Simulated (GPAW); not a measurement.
# PmO: single point with PBE

The system is PmO.

```
Pm O
1.0
     3.15591    0.00000    0.00000
    -1.57796    2.73310    0.00000
     0.00000    0.00000    3.08001
Pm O
1 1
Direct
  0.00000 0.00000 0.00000
  0.66667 0.33333 0.50000
```

The cell comes from a database or a generator and needn't be the stable form of this composition.

```
Program             : GPAW 26.7.0
Task                : single point
Functional          : PBE
Potentials or basis : GPAW PAW data sets (gpaw-data 1.2.1)
Cutoff              : 800 eV
Basis               : pw
k mesh              : 7 × 7 × 6
Occupations         : gaussian, width 0.05 eV
Spin                : collinear spin, random start
Starting moments    : [-0.36, 0.0] μB
```

The pressure is 29.9 GPa. The band gap on the k mesh is none (metal or under the smearing width). The net moment is -4.91 μB per cell and the site moments are Pm -4.42; O +0.05 μB.

Stress tensor (GPa, compression positive):
```
31.76  0.00  0.00
 0.00 31.76  0.00
 0.00  0.00 26.29
```

Levels at points of the mesh, in eV from the Fermi level:
Spin up:
```tsv
k point	band 4	band 5	band 6	band 7	band 8	band 9	band 10	band 11	band 12	band 13
(0.00, 0.00, 0.00)	-16.48	-16.48	-4.80	-4.80	-3.73	-0.67	1.29	2.80	2.80	2.80
(0.00, 0.00, 0.50)	-16.14	-14.99	-6.49	-4.88	-4.88	1.79	2.48	2.95	2.95	3.28
```
Spin down:
```csv
k point,band 11,band 12,band 13,band 14,band 15,band 16
"(0.00, 0.00, 0.00)",-0.18,-0.18,-0.15,-0.15,0.24,0.34
"(0.00, 0.00, 0.50)",0.13,0.13,0.14,0.14,0.25,2.19
```

It took 3.1 min on 1 thread of Intel(R) Xeon(R) Processor @ 2.50GHz (Skylake/Cascade Lake), with other jobs on the host, peak memory 0.21 GiB.

Caveat: one-centre terms of the f shell are cut off; the magnetic or orbital state may not be the lowest; the pressure on the cell as given is tens of GPa; spin-orbit coupling is left out, which moves the levels of the heavy elements; without U or exact exchange the f levels are misplaced, which can close gaps and shift moments and volumes. With open d or f shells a metallic result of PBE can be an artefact of self-interaction; +U or a hybrid may open a gap.
